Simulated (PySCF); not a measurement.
# C3H9GaO: NMR shifts at several levels of theory, part 2 of 2

PySCF 2.14.0. Atoms count from 0.

## (8) NMR shieldings: OPBE/pcSseg-1

Job settings and geometry (Å):

```
{"job": {"kind": "nmr", "xc": "OPBE", "basis": "pcSseg-1", "pop": false}, "charge": 0, "multiplicity": 1}
C     -1.727828     0.852276    -0.222682
C     -1.023300    -0.439075     0.157778
C      0.178333    -0.753924    -0.720412
O      1.124410     0.278082    -0.695345
Ga     2.658729     0.255748     0.216692
H     -2.137012     0.794844    -1.244391
H     -1.025626     1.698211    -0.196115
H     -2.562056     1.074243     0.459855
H     -0.682534    -0.387315     1.208058
H     -1.723901    -1.290574     0.103628
H      0.615936    -1.722294    -0.402423
H     -0.159911    -0.886790    -1.766169
H      2.986382    -1.074990     0.976376
H      3.466555     1.582609     0.110888
```

Level: GIAO OPBE/pcSseg-1 NMR shielding, non-relativistic, gas phase.

Output:

```text
coarse grid: 50384 points
cycle   1  E = -2119.8246343821  dE = -2.871e-01  |g| = 1.275e+00  |ddm| = 3.282e+00
cycle   2  E = -2117.5488969646  dE =  2.276e+00  |g| = 3.184e+00  |ddm| = 3.688e+00
cycle   3  E = -2119.9302697669  dE = -2.381e+00  |g| = 7.496e-01  |ddm| = 3.465e+00
cycle   4  E = -2120.0419095298  dE = -1.116e-01  |g| = 1.617e-01  |ddm| = 6.322e-01
cycle   5  E = -2120.0453502841  dE = -3.441e-03  |g| = 6.355e-02  |ddm| = 2.175e-01
cycle   6  E = -2120.0461886536  dE = -8.384e-04  |g| = 2.614e-02  |ddm| = 7.308e-02
cycle   7  E = -2120.0463284047  dE = -1.398e-04  |g| = 6.415e-03  |ddm| = 1.973e-02
cycle   8  E = -2120.0463379980  dE = -9.593e-06  |g| = 1.285e-03  |ddm| = 6.257e-03
final grid: 106472 points
cycle   9  E = -2120.0463167871  dE =  9.311e-07  |g| = 2.677e-03  |ddm| = 4.454e-03
cycle  10  E = -2120.0463095247  dE =  7.262e-06  |g| = 6.648e-03  |ddm| = 7.152e-03
cycle  11  E = -2120.0463182038  dE = -8.679e-06  |g| = 5.139e-04  |ddm| = 5.059e-03
cycle  12  E = -2120.0463182604  dE = -5.657e-08  |g| = 8.678e-05  |ddm| = 4.960e-04
cycle  13  E = -2120.0463182619  dE = -1.532e-09  |g| = 6.810e-06  |ddm| = 8.544e-05
cycle  14  E = -2120.0463182619  dE = -1.546e-11  |g| = 2.095e-06  |ddm| = 9.536e-06
converged SCF energy = -2120.0463182619

GIAO shielding tensors (ppm)
atom      isotropic    diamagn.    paramagn.     s11        s22        s33       span
  0 C      172.799     246.743     -73.944    158.462    174.345    185.589     27.126
  1 C      151.267     248.593     -97.325    139.557    147.274    166.970     27.412
  2 C      113.549     243.383    -129.834     86.856    101.044    152.745     65.889
  3 O      162.368     400.451    -238.083    -52.051    205.853    333.302    385.353
  4 Ga    1314.851    2640.955   -1326.105   1233.397   1248.086   1463.068    229.671
  5 H       30.529      28.983       1.547     26.824     27.909     36.854     10.030
  6 H       29.565      30.029      -0.465     24.532     30.040     34.123      9.591
  7 H       30.308      28.475       1.834     26.011     27.779     37.134     11.122
  8 H       30.010      31.878      -1.869     26.136     29.459     34.434      8.298
  9 H       29.750      30.357      -0.607     25.265     28.419     35.565     10.300
 10 H       26.781      30.282      -3.501     21.856     27.842     30.644      8.788
 11 H       27.128      29.358      -2.231     22.482     26.646     32.256      9.774
 12 H       25.754      28.099      -2.345     20.057     21.246     35.958     15.901
 13 H       25.983      27.848      -1.866     20.381     20.714     36.854     16.473
```

Wall time 23 s (1 thread of Arm Neoverse V1, shared host); peak memory 0.97 GiB.

Key values: δ C2 71.6, C1 33.9, C0 12.3, O3 169.7, H12 5.36, H10 4.27 ppm (means over like atoms).

## (9) Nuclear shieldings: KT2/pcSseg-1

Same as in step 8 but for these lines:

```diff
@@ -1,2 +1,2 @@
-{"job": {"kind": "nmr", "xc": "OPBE", "basis": "pcSseg-1", "pop": false}, "charge": 0, "multiplicity": 1}
+{"job": {"kind": "nmr", "xc": "KT2", "basis": "pcSseg-1", "pop": false}, "charge": 0, "multiplicity": 1}
 C     -1.727828     0.852276    -0.222682
```

With the program's defaults for keys left out, this is: GIAO KT2/pcSseg-1 NMR shielding, non-relativistic, gas phase.

Output:

```text
coarse grid: 50384 points
cycle   1  E = -2130.6746172483  dE = -2.205e-01  |g| = 1.146e+00  |ddm| = 3.246e+00
cycle   2  E = -2128.1087224561  dE =  2.566e+00  |g| = 3.194e+00  |ddm| = 4.034e+00
cycle   3  E = -2130.8175486420  dE = -2.709e+00  |g| = 5.689e-01  |ddm| = 3.817e+00
cycle   4  E = -2130.8836920252  dE = -6.614e-02  |g| = 2.386e-01  |ddm| = 6.410e-01
cycle   5  E = -2130.8918608372  dE = -8.169e-03  |g| = 5.679e-02  |ddm| = 2.160e-01
cycle   6  E = -2130.8925943832  dE = -7.335e-04  |g| = 2.328e-02  |ddm| = 6.754e-02
cycle   7  E = -2130.8927029856  dE = -1.086e-04  |g| = 6.052e-03  |ddm| = 1.708e-02
cycle   8  E = -2130.8927120039  dE = -9.018e-06  |g| = 1.002e-03  |ddm| = 6.024e-03
final grid: 106472 points
cycle   9  E = -2130.8925682059  dE =  2.650e-07  |g| = 1.630e-03  |ddm| = 3.520e-03
cycle  10  E = -2130.8925656903  dE =  2.516e-06  |g| = 3.922e-03  |ddm| = 4.712e-03
cycle  11  E = -2130.8925687429  dE = -3.053e-06  |g| = 5.475e-04  |ddm| = 3.200e-03
cycle  12  E = -2130.8925688121  dE = -6.921e-08  |g| = 9.015e-05  |ddm| = 5.386e-04
cycle  13  E = -2130.8925688138  dE = -1.695e-09  |g| = 6.633e-06  |ddm| = 9.188e-05
cycle  14  E = -2130.8925688138  dE = -1.455e-11  |g| = 1.159e-06  |ddm| = 9.848e-06
converged SCF energy = -2130.8925688138

GIAO shielding tensors (ppm)
atom      isotropic    diamagn.    paramagn.     s11        s22        s33       span
  0 C      171.259     247.216     -75.957    155.503    173.588    184.687     29.184
  1 C      146.538     249.486    -102.948    132.453    143.352    163.809     31.356
  2 C      107.752     244.601    -136.849     80.966     94.739    147.552     66.586
  3 O      124.067     401.161    -277.095   -127.590    166.868    332.921    460.511
  4 Ga    1310.487    2643.937   -1333.450   1216.242   1265.709   1449.510    233.267
  5 H       30.514      29.050       1.465     26.891     27.887     36.765      9.874
  6 H       29.474      30.365      -0.891     24.448     29.981     33.993      9.544
  7 H       30.207      28.364       1.842     25.944     27.752     36.923     10.979
  8 H       29.951      32.160      -2.209     26.174     29.402     34.277      8.103
  9 H       29.606      30.299      -0.693     25.252     28.373     35.193      9.941
 10 H       26.544      30.358      -3.813     21.786     27.698     30.150      8.364
 11 H       26.951      29.524      -2.573     22.445     26.483     31.924      9.479
 12 H       25.422      28.026      -2.604     19.694     21.070     35.503     15.809
 13 H       25.667      27.877      -2.210     20.146     20.466     36.389     16.243
```

Run time: 23 s. Hardware: 1 thread of Arm Neoverse V1, shared host; peak memory 0.79 GiB.

In short: δ C2 75.5, C1 36.7, C0 12.0, O3 206.6, H12 5.63, H10 4.43 ppm (means over like atoms).

## (10) Shielding tensors: KT3/pcSseg-1

Same as in step 9 but for these lines:

```diff
@@ -1,2 +1,2 @@
-{"job": {"kind": "nmr", "xc": "KT2", "basis": "pcSseg-1", "pop": false}, "charge": 0, "multiplicity": 1}
+{"job": {"kind": "nmr", "xc": "KT3", "basis": "pcSseg-1", "pop": false}, "charge": 0, "multiplicity": 1}
 C     -1.727828     0.852276    -0.222682
```

Level: GIAO KT3/pcSseg-1 NMR shielding, non-relativistic, gas phase.

Output:

```text
coarse grid: 50384 points
cycle   1  E = -2129.9213989019  dE = -2.493e-01  |g| = 1.123e+00  |ddm| = 3.266e+00
cycle   2  E = -2127.3359652178  dE =  2.585e+00  |g| = 3.170e+00  |ddm| = 4.280e+00
cycle   3  E = -2130.0739764351  dE = -2.738e+00  |g| = 5.258e-01  |ddm| = 4.037e+00
cycle   4  E = -2130.1302192805  dE = -5.624e-02  |g| = 2.470e-01  |ddm| = 6.308e-01
cycle   5  E = -2130.1395985428  dE = -9.379e-03  |g| = 5.271e-02  |ddm| = 2.171e-01
cycle   6  E = -2130.1402122576  dE = -6.137e-04  |g| = 2.126e-02  |ddm| = 6.115e-02
cycle   7  E = -2130.1403023597  dE = -9.010e-05  |g| = 5.624e-03  |ddm| = 1.596e-02
cycle   8  E = -2130.1403102902  dE = -7.931e-06  |g| = 1.032e-03  |ddm| = 5.678e-03
final grid: 106472 points
cycle   9  E = -2130.1402143870  dE =  3.580e-07  |g| = 1.840e-03  |ddm| = 3.776e-03
cycle  10  E = -2130.1402113234  dE =  3.064e-06  |g| = 4.348e-03  |ddm| = 5.138e-03
cycle  11  E = -2130.1402150661  dE = -3.743e-06  |g| = 5.533e-04  |ddm| = 3.504e-03
cycle  12  E = -2130.1402151337  dE = -6.765e-08  |g| = 8.557e-05  |ddm| = 5.179e-04
cycle  13  E = -2130.1402151354  dE = -1.628e-09  |g| = 5.764e-06  |ddm| = 9.808e-05
cycle  14  E = -2130.1402151354  dE = -7.276e-12  |g| = 1.026e-06  |ddm| = 9.607e-06
converged SCF energy = -2130.1402151354

GIAO shielding tensors (ppm)
atom      isotropic    diamagn.    paramagn.     s11        s22        s33       span
  0 C      169.380     246.260     -76.881    154.381    171.009    182.749     28.368
  1 C      146.182     248.562    -102.380    133.690    142.369    162.487     28.797
  2 C      109.110     243.838    -134.728     82.811     96.621    147.898     65.087
  3 O      143.657     401.528    -257.871    -82.703    186.119    327.555    410.258
  4 Ga    1354.466    2643.729   -1289.263   1274.155   1293.286   1495.958    221.803
  5 H       30.622      29.138       1.484     27.091     28.066     36.710      9.618
  6 H       29.628      30.546      -0.918     24.724     30.162     33.997      9.274
  7 H       30.361      28.464       1.897     26.214     27.958     36.909     10.695
  8 H       30.116      32.327      -2.211     26.401     29.619     34.329      7.928
  9 H       29.797      30.339      -0.542     25.524     28.574     35.292      9.768
 10 H       26.853      30.483      -3.630     22.085     27.912     30.562      8.476
 11 H       27.207      29.638      -2.431     22.704     26.726     32.192      9.488
 12 H       25.949      28.419      -2.471     20.297     21.499     36.050     15.753
 13 H       26.172      28.205      -2.032     20.641     20.948     36.929     16.288
```

Wall time 23 s (1 thread of Arm Neoverse V1, shared host); peak memory 0.79 GiB.

Key values: δ C2 73.2, C1 36.1, C0 12.9, O3 185.4, H12 5.26, H10 4.29 ppm (means over like atoms).

## (11) Nuclear shieldings: B97-D/pcSseg-1

Same as in step 10 but for these lines:

```diff
@@ -1,2 +1,2 @@
-{"job": {"kind": "nmr", "xc": "KT3", "basis": "pcSseg-1", "pop": false}, "charge": 0, "multiplicity": 1}
+{"job": {"kind": "nmr", "xc": "B97-D", "basis": "pcSseg-1", "pop": false}, "charge": 0, "multiplicity": 1}
 C     -1.727828     0.852276    -0.222682
```

Level: GIAO B97-D/pcSseg-1 NMR shielding, non-relativistic, gas phase.

Output:

```text
coarse grid: 50384 points
cycle   1  E = -2120.1889126106  dE = -2.559e-01  |g| = 1.272e+00  |ddm| = 3.298e+00
cycle   2  E = -2117.5585281853  dE =  2.630e+00  |g| = 3.332e+00  |ddm| = 4.106e+00
cycle   3  E = -2120.3114807163  dE = -2.753e+00  |g| = 7.214e-01  |ddm| = 3.906e+00
cycle   4  E = -2120.4164447834  dE = -1.050e-01  |g| = 2.060e-01  |ddm| = 6.731e-01
cycle   5  E = -2120.4217823246  dE = -5.338e-03  |g| = 6.684e-02  |ddm| = 2.287e-01
cycle   6  E = -2120.4227627525  dE = -9.804e-04  |g| = 2.814e-02  |ddm| = 7.757e-02
cycle   7  E = -2120.4229208606  dE = -1.581e-04  |g| = 7.154e-03  |ddm| = 2.000e-02
cycle   8  E = -2120.4229328650  dE = -1.200e-05  |g| = 1.345e-03  |ddm| = 6.703e-03
cycle   9  E = -2120.4229332901  dE = -4.251e-07  |g| = 3.077e-04  |ddm| = 1.855e-03
final grid: 106472 points
cycle  10  E = -2120.4228798762  dE = -1.764e-07  |g| = 3.985e-04  |ddm| = 2.342e-03
cycle  11  E = -2120.4228797501  dE =  1.261e-07  |g| = 9.182e-04  |ddm| = 1.049e-03
cycle  12  E = -2120.4228799111  dE = -1.610e-07  |g| = 1.362e-04  |ddm| = 7.044e-04
cycle  13  E = -2120.4228799161  dE = -4.991e-09  |g| = 2.573e-05  |ddm| = 1.844e-04
cycle  14  E = -2120.4228799163  dE = -1.346e-10  |g| = 6.627e-06  |ddm| = 2.156e-05
converged SCF energy = -2120.4228799163

GIAO shielding tensors (ppm)
atom      isotropic    diamagn.    paramagn.     s11        s22        s33       span
  0 C      166.186     245.801     -79.615    151.212    167.995    179.350     28.137
  1 C      142.714     248.120    -105.406    129.442    139.321    159.379     29.937
  2 C      104.352     243.110    -138.758     77.554     91.475    144.026     66.471
  3 O      134.943     401.349    -266.407   -102.528    179.824    327.532    430.061
  4 Ga    1286.444    2641.721   -1355.278   1197.317   1239.511   1422.503    225.186
  5 H       30.665      29.098       1.567     27.162     28.153     36.680      9.518
  6 H       29.674      30.465      -0.791     24.818     30.254     33.951      9.133
  7 H       30.424      28.446       1.978     26.329     28.041     36.903     10.574
  8 H       30.170      32.238      -2.068     26.476     29.733     34.300      7.824
  9 H       29.870      30.240      -0.371     25.637     28.702     35.270      9.632
 10 H       26.853      30.374      -3.521     22.104     27.974     30.480      8.376
 11 H       27.216      29.476      -2.260     22.773     26.756     32.118      9.345
 12 H       25.714      28.311      -2.598     20.007     21.305     35.829     15.822
 13 H       25.960      28.123      -2.163     20.412     20.737     36.731     16.319
```

It took 22 s on 1 thread of Arm Neoverse V1, shared host; peak memory 0.79 GiB.

Key values: δ C2 74.8, C1 36.5, C0 13.0, O3 195.4, H12 5.57, H10 4.38 ppm (means over like atoms).

## (12) Shielding tensors: B3LYP/pcSseg-1

Same as in step 11 but for these lines:

```diff
@@ -1,2 +1,2 @@
-{"job": {"kind": "nmr", "xc": "B97-D", "basis": "pcSseg-1", "pop": false}, "charge": 0, "multiplicity": 1}
+{"job": {"kind": "nmr", "xc": "B3LYP", "basis": "pcSseg-1", "pop": false}, "charge": 0, "multiplicity": 1}
 C     -1.727828     0.852276    -0.222682
```

Method: GIAO B3LYP/pcSseg-1 NMR shielding, non-relativistic, gas phase.

Output:

```text
coarse grid: 50384 points
cycle   1  E = -2119.4521588916  dE = -2.232e-01  |g| = 1.313e+00  |ddm| = 3.256e+00
cycle   2  E = -2118.2245606176  dE =  1.228e+00  |g| = 2.684e+00  |ddm| = 2.610e+00
cycle   3  E = -2119.5926210141  dE = -1.368e+00  |g| = 6.111e-01  |ddm| = 2.352e+00
cycle   4  E = -2119.6601590957  dE = -6.754e-02  |g| = 1.198e-01  |ddm| = 4.484e-01
cycle   5  E = -2119.6618495940  dE = -1.690e-03  |g| = 3.327e-02  |ddm| = 1.234e-01
cycle   6  E = -2119.6620496471  dE = -2.001e-04  |g| = 1.330e-02  |ddm| = 3.480e-02
cycle   7  E = -2119.6620871188  dE = -3.747e-05  |g| = 2.216e-03  |ddm| = 9.388e-03
cycle   8  E = -2119.6620882314  dE = -1.113e-06  |g| = 3.013e-04  |ddm| = 2.186e-03
final grid: 106472 points
cycle   9  E = -2119.6620047801  dE = -7.696e-08  |g| = 2.858e-04  |ddm| = 1.600e-03
cycle  10  E = -2119.6620047757  dE =  4.418e-09  |g| = 3.340e-04  |ddm| = 5.317e-04
cycle  11  E = -2119.6620047983  dE = -2.259e-08  |g| = 5.358e-05  |ddm| = 2.616e-04
cycle  12  E = -2119.6620047988  dE = -4.738e-10  |g| = 1.960e-05  |ddm| = 4.891e-05
converged SCF energy = -2119.6620047988

GIAO shielding tensors (ppm)
atom      isotropic    diamagn.    paramagn.     s11        s22        s33       span
  0 C      166.823     245.268     -78.445    151.608    168.853    180.007     28.399
  1 C      143.117     247.297    -104.180    129.041    140.052    160.258     31.217
  2 C      104.704     242.190    -137.486     78.459     91.573    144.080     65.621
  3 O      147.847     401.656    -253.809    -87.588    190.586    340.542    428.131
  4 Ga    1302.210    2639.520   -1337.310   1200.679   1258.360   1447.590    246.911
  5 H       30.639      29.016       1.623     27.013     28.076     36.829      9.816
  6 H       29.654      30.249      -0.595     24.676     30.212     34.075      9.399
  7 H       30.408      28.407       2.001     26.190     27.931     37.103     10.913
  8 H       30.201      32.056      -1.855     26.414     29.739     34.449      8.035
  9 H       29.952      30.223      -0.272     25.585     28.728     35.542      9.957
 10 H       27.029      30.381      -3.351     22.223     28.144     30.721      8.499
 11 H       27.323      29.449      -2.126     22.836     26.806     32.326      9.490
 12 H       25.856      28.244      -2.388     20.237     21.337     35.993     15.756
 13 H       26.049      28.036      -1.986     20.435     20.763     36.951     16.515
```

It took 14 s on 1 thread of Arm Neoverse V1, shared host; peak memory 0.87 GiB.

In short: δ C2 74.5, C1 36.1, C0 12.4, O3 186.2, H12 5.43, H10 4.21 ppm (means over like atoms).

## (13) Side by side: NMR shifts

Shifts (ppm) of some atoms, chosen among heavy atoms and hydrogens apart, means over like atoms, with basis size and wall time:

```
           run    C2    C1    C0   H12   H10     O3  Ga4  functions   time
   HF/pcSseg-1  63.3  30.5  12.2  4.65  3.58   77.2  290        154  7.6 s
  LDA/pcSseg-1  79.0  36.8  10.1  6.10  4.57  234.7  486        154   19 s
  PBE/pcSseg-1  76.4  36.7  12.0  5.70  4.43  212.2  412        154   22 s
 BLYP/pcSseg-1  77.8  38.3  12.8  5.68  4.43  223.6  406        154   22 s
 BP86/pcSseg-1  76.5  36.5  12.1  5.76  4.44  209.4  417        154   22 s
 OPBE/pcSseg-1  71.6  33.9  12.3  5.36  4.27  169.7  351        154   23 s
  KT2/pcSseg-1  75.5  36.7  12.0  5.63  4.43  206.6  403        154   23 s
  KT3/pcSseg-1  73.2  36.1  12.9  5.26  4.29  185.4  347        154   23 s
B97-D/pcSseg-1  74.8  36.5  13.0  5.57  4.38  195.4  385        154   22 s
B3LYP/pcSseg-1  74.5  36.1  12.4  5.43  4.21  186.2  389        154   14 s
```

## (14) Summary of results

The summary covers parts 1 to 2.

| quantity | value |
| --- | --- |
| point group | C1 |
| rotational constants (main isotopes) | 9.13, 1.27, 1.22 GHz |
| 13C shifts against TMS (HF/pcSseg-1) | 63.3, 30.5, 12.2 ppm |
| 1H shifts against TMS (HF/pcSseg-1, means over atoms taken as alike) | 4.65, 3.58, 1.18, 1.06 ppm |
| 17O shifts against H2O (HF/pcSseg-1) | 77.2 ppm |
| 71Ga shifts against GaH4- (HF/pcSseg-1) | 290 ppm |
| range of the shift of Ga4 | 290 to 486 ppm |

Single values in the summary come from the first run of each kind that ended normally (HF/pcSseg-1), which need not be the best level. Relaxing lowered the energy by 0.469 eV in 23 steps; the close pair that moved most is O3–Ga4, from 1.678 to 1.785 Å. No frequency check was run at this level, so the end point may be a saddle. The most deshielded carbon is C2 (sp3 CH2 bonded to O), at 63.3 ppm: deshielded by the electronegative neighbour. In ppm, Ga4 moves most: its shift spreads over 197 ppm, from 290 (HF/pcSseg-1) to 486 (LDA/pcSseg-1). Spin-orbit coupling is left out, which matters for shieldings and couplings at and beside the heavy atoms.
